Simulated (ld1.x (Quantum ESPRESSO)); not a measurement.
# How the radius of the local potential shapes an ultrasoft potential for W, part 3 of 3

One potential is built and tested. Then the radius of the local potential is changed, to learn what it costs or gains.

ld1.x (Quantum ESPRESSO) 7.5; first potential PBEsol, fully relativistic. Earlier steps stand in the parts before.

## 7. Now with radius of the local potential (bohr) = 3.32

W.in

```
 &input
   title='W', zed=74., rel=2, dft='PBESOL', iswitch=3,
   config='[Xe] 4f14 5d4 6s0 6p0', rel_dist='average',
   nld=5, rlderiv=3.60, eminld=-3.0, emaxld=5.0, deld=0.02
 /
 &inputp
   pseudotype=3, tm=.true., lloc=-1, rcloc=3.32,
   nlcc=.true., new_core_ps=.true., rcore=0.90,
   file_pseudopw='W.UPF', file_wfcaegen='ae.wfc', file_wfcncgen='nc.wfc', file_beta='beta', file_chi='chi', file_wfcusgen='us.wfc'
 /
6
6S  1  0   0.00   0.00  2.10  2.25  0.0
6S  1  0   0.00   0.35  2.10  2.25  0.0
6P  2  1   0.00   0.00  2.60  3.05  0.0
6P  2  1   0.00  -0.35  2.60  3.05  0.0
5D  3  2   4.00   0.00  1.25  1.65  0.0
5D  3  2   0.00   0.85  1.25  1.65  0.0
 &test
   configts(1)='5d4 6s0 6p0'
 /
```

Launch:

```console
$ ld1.x < W.in > W.out
```

The output, W.out (without the banner and most projector matrices):

```text
     Program LD1 v.7.5
     [... all-electron run as in step 2 ...]


     --------------------- Generating US pseudopotential ---------------------

      Generating local potential from pseudized AE potential:
      Matching radius rcloc =   3.3200

      Local pseudo, rcloc= 3.307 Estimated cut-off energy=     2.09 Ry

      Computing core charge for nlcc:

       r > 0.90 : true rho core
      Core charge pseudized with two Bessel functions
      Integrated core pseudo-charge :  28.82

     Fully relativistic calculation: |psi|^2

     Wfc 6S LC norm =  0.99993216 SC norm =  0.00006654 missing  0.00000130

     Wfc 6P LC norm =  0.99995224 SC norm =  0.00004743 missing  0.00000033

     Wfc 6P LC norm =  0.99995753 SC norm =  0.00003915 missing  0.00000332

     Wfc 5D LC norm =  0.99985633 SC norm =  0.00014363 missing  0.00000004

     Wfc 5D LC norm =  0.99986508 SC norm =  0.00013431 missing  0.00000061

      Wfc   6S  rcut= 2.108  Using Troullier-Martins method
      Wfc-us  6S rcutus= 2.273  Estimated cut-off energy=     8.22 Ry

      Wfc   6S  rcut= 2.108  Using Troullier-Martins method
      Wfc-us  6S rcutus= 2.273  Estimated cut-off energy=    10.63 Ry

      Wfc   6P  rcut= 2.575  Using Troullier-Martins method
      Wfc-us  6P rcutus= 3.068  Estimated cut-off energy=     8.05 Ry

      Wfc   6P  rcut= 2.575  Using Troullier-Martins method
      Wfc-us  6P rcutus= 3.068  Estimated cut-off energy=     7.88 Ry

      Wfc   6P  rcut= 2.575  Using Troullier-Martins method
      Wfc-us  6P rcutus= 3.068  Estimated cut-off energy=     9.34 Ry

      Wfc   6P  rcut= 2.575  Using Troullier-Martins method
      Wfc-us  6P rcutus= 3.068  Estimated cut-off energy=     8.79 Ry

      Wfc   5D  rcut= 1.247  Using Troullier-Martins method
      Wfc-us  5D rcutus= 1.642  Estimated cut-off energy=    41.73 Ry

      Wfc   5D  rcut= 1.247  Using Troullier-Martins method
      Wfc-us  5D rcutus= 1.642  Estimated cut-off energy=    41.58 Ry

      Wfc   5D  rcut= 1.247  Using Troullier-Martins method
      Wfc-us  5D rcutus= 1.642  Estimated cut-off energy=    49.18 Ry

      Wfc   5D  rcut= 1.247  Using Troullier-Martins method
      Wfc-us  5D rcutus= 1.642  Estimated cut-off energy=    48.20 Ry

     ------------------- End of pseudopotential generation -------------------

     [... all-electron run as in step 2 ...]


     Computing logarithmic derivative in   3.58660

       Warning: n=1, l=0 expected 0 nodes, found 1
       Setting wfc to zero for this iteration
       (This warning will only be printed once per wavefunction)

       Zero norm: self consistency problem; state:  3 (l=  0, j=0.5)
     Computing logarithmic derivative in   3.58660
     Computing the partial wave expansion
     R is outside the sphere for l=    0 j= 0.50
     R is outside the sphere for l=    0 j= 0.50
     R is outside the sphere for l=    1 j= 0.50
     R is outside the sphere for l=    1 j= 0.50
     R is outside the sphere for l=    1 j= 1.50
     R is outside the sphere for l=    1 j= 1.50
     R is outside the sphere for l=    2 j= 1.50
     R is outside the sphere for l=    2 j= 1.50
     R is outside the sphere for l=    2 j= 2.50
     R is outside the sphere for l=    2 j= 2.50

     ---------------------- Testing the pseudopotential ----------------------

     W
     dirac relativistic calculation

     atomic number is 74.00   valence charge is  6.00
     dft =PBESOL   lsd =0 sic =0 latt =0  beta=0.20 tr2=1.0E-14
     mesh =1273 r(mesh) =  99.08072 xmin = -7.00 dx = 0.01250

     n l  j  nl             e AE (Ry)       e PS (Ry)    De AE-PS (Ry)
     3 2 1.5 5D   1( 1.60)       -1.49977       -1.49977       -0.00000
     3 2 2.5 5D   1( 2.40)       -1.43799       -1.43799        0.00000
     1 0 0.5 6S   1( 0.00)       -1.41430       -1.41430        0.00000
     2 1 0.5 6P   1( 0.00)       -1.00469       -1.00469       -0.00000
     2 1 1.5 6P   1( 0.00)       -0.92373       -0.92373        0.00000

     eps = 6.1E-17  iter =  3

     Etot =  -32320.415516 Ry,  -16160.207758 Ha, -439741.655122 eV
     Etotps =   -90.865047 Ry,     -45.432524 Ha,   -1236.281945 eV

     Ekin =      15.139118 Ry,       7.569559 Ha,     205.978196 eV
     Encl =     -23.115295 Ry,     -11.557647 Ha,    -314.499609 eV
     Ehrt =       7.717263 Ry,       3.858631 Ha,     104.998711 eV
     Ecxc =     -82.312881 Ry,     -41.156440 Ha,   -1119.923793 eV
     (Ecc =     -77.607098 Ry,     -38.803549 Ha,   -1055.898362 eV)
     Epseu=      -8.293253 Ry,      -4.146626 Ha,    -112.835451 eV

     ---------------------- End of pseudopotential test ----------------------
```

Run time: 3.5 s. Hardware: 1 thread, shared host. (Generation and the later configuration tests together.)

The test run was repeated on this file; only its results are given.

5 tests gave no usable energy difference (5d4 6s2 6p0; 5d4 6s1 6p0; 5d4 6s1 6p1; 5d3 6s2 6p0; others).

The tests as a table, with energies relative to 5d4 6s0 6p0.

```tsv
valence configuration	charge	ΔE all-electron (eV)	error AE − PS (meV)
5d3 6s0 6p0	+3	25.395	-121
5d4 6s0 6p2	0	-15.375	-14
```

With this change the loose cutoff is 35 Ry, the largest error in the tests that it solved is -121 meV (5d3 6s0 6p0), a bound ghost remains (s), the overlap operator is now positive definite and the phase difference near zero goes from 3.10 to 0.01 rad.

## 8. Comparison

The summary covers parts 1 to 3.

Cutoffs, loose and tight: the cutoffs (Ry, on a coarse ladder) from which the occupation-weighted sum of valence levels, in a spherical-Bessel basis at the reference potential, stays within 10 and 1 mRy of its value at 400 Ry; empty and scattering waves don't count. Test errors are all-electron less pseudo. The phase difference is the largest within 1 Ry of zero, over the channels with partial waves. A dash means not determined.

| radius of the local potential (bohr) | outcome | cutoff, loose | cutoff, tight | bound ghosts | largest test error (meV) | phase difference near zero (rad) | lowest overlap eigenvalue (Bessel basis) |
| --- | --- | --- | --- | --- | --- | --- | --- |
| 2.04 (first) | generated, overlap not positive | – | – | s (d3/2 not tested) | -121 (5 tests unsolved) | 3.104 | -1.333 |
| 2.76 | generated | 35 Ry | 50 Ry | s | -121 (5 tests unsolved) | 0.004 | 0.221 |
| 3.32 | generated | 35 Ry | 50 Ry | s | -121 (5 tests unsolved) | 0.008 | 0.435 |

The loose cutoff is 35 Ry at 2.76 and 35 Ry at 3.32. The overlap operator is not positive at 2.04. Every potential shown has a bound ghost; this setting does not remove it.

The first potential by itself. It has a bound ghost (s), a state that the atom doesn't have, and that rules the file out. The overlap operator is not positive definite in d3/2, so a plane-wave run would break down once the basis is large enough. By total energies transferability is poor: the largest error is 121 meV on 25.4 eV, for 5d3 6s0 6p0.
